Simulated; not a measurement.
A first try at a rigid scan of one bond length of BrH₅SSi₂, SMILES [SiH3][SiH](S)Br, using the program through its Python package.

The script, `run_scan.py`:
```python
# -*- coding: utf-8 -*-
"""Potential curve of BrH5SSi2 along one bond."""

import dft as az
from ase import Atoms
import numpy as np


def main():
    atoms = Atoms(["Si", "Si", "S", "Br", "H", "H", "H", "H", "H"], positions=[
        (-0.5053, 1.1935, -0.8056),
        (0.3358, -0.6858, 0.077),
        (0.7145, -0.4783, 2.1638),
        (-0.9775, -2.3817, -0.1697),
        (-0.8159, 1.0614, -2.2908),
        (-1.8395, 1.6176, -0.1614),
        (0.4101, 2.388, -0.6618),
        (1.6594, -1.0225, -0.594),
        (1.1068, -1.7385, 2.4254),
    ])
    geometry = az.Crystal.molecule_from_ase(atoms)

    symbols = [site.symbol for site in geometry.cartesian_sites]
    start = np.array([site.position_ang for site in geometry.cartesian_sites])
    axis = (start[5] - start[0]) / np.linalg.norm(start[5] - start[0])
    moving = [5]
    lengths, energies = [1.356, 1.418, 1.479, 1.541, 1.603, 1.664, 1.726, 1.818], []
    for length in lengths:
        xyz = start.copy()
        xyz[moving] += (length - np.linalg.norm(start[5] - start[0])) * axis
        point = az.Crystal.molecule()
        for symbol, place in zip(symbols, xyz):
            point = point.atom(symbol, place.tolist())
        setup = point.calculation()
        setup = setup.basis(gaussian="def2-SVP")
        setup = setup.functional("cam_b3lyp")
        data = setup.report
        energies.append(data["free_energy_ev"])
        print(f"r = {length:6.3f} A  E = {energies[-1]:.5f} eV  <S^2> = {abs(data['mean_field']['state']['spin_squared']):.3f}")

    # quartic fit about the minimum
    fit = np.polynomial.Polynomial.fit(lengths, np.array(energies) - min(energies), 4).convert()
    roots = [r.real for r in fit.deriv().roots() if abs(r.imag) < 1e-9 and fit.deriv(2)(r.real) > 0]
    r_e = min(roots, key=lambda r: abs(r - lengths[int(np.argmin(energies))]))
    print(f"minimum of the fit at {r_e:.4f} A, force constant {fit.deriv(2)(r_e):.2f} eV/A^2")


if __name__ == "__main__":
    main()
```

Running `python run_scan.py` prints:
```text
Traceback (most recent call last):
  File "run_scan.py", line 49, in <module>
    main()
    ~~~~^^
  File "run_scan.py", line 37, in main
    data = setup.report
           ^^^^^^^^^^^^
AttributeError: 'Calculation' object has no attribute 'report'
```

What is wrong, and how is it mended?

The fault: the calculation is never run. Mended:

```diff
--- before
+++ after
@@ -36,3 +36,3 @@
         setup = setup.functional("cam_b3lyp")
-        data = setup.report
+        data = setup.run(threads=1).report
         energies.append(data["free_energy_ev"])
```

With that change:

```console
$ python run_scan.py
r =  1.356 A  E = -96706.65804 eV  <S^2> = 0.000
r =  1.418 A  E = -96706.80480 eV  <S^2> = 0.000
r =  1.479 A  E = -96706.85620 eV  <S^2> = 0.000
r =  1.541 A  E = -96706.83559 eV  <S^2> = 0.000
r =  1.603 A  E = -96706.75893 eV  <S^2> = 0.000
r =  1.664 A  E = -96706.64219 eV  <S^2> = 0.000
r =  1.726 A  E = -96706.49223 eV  <S^2> = 0.000
r =  1.818 A  E = -96706.22905 eV  <S^2> = 0.000
minimum of the fit at 1.4903 A, force constant 18.27 eV/A^2
```

Total energies depend on the basis set; only differences at equal settings carry meaning. The rest of the molecule is held rigid at a force-field or estimated start geometry, and the basis set is modest; single-reference methods fail as a bond breaks. The orbitals are restricted, so S² is zero by construction. The whole script took 35 s on 1 thread of Arm Neoverse V2 (shared host), peak memory 0.38 GiB.
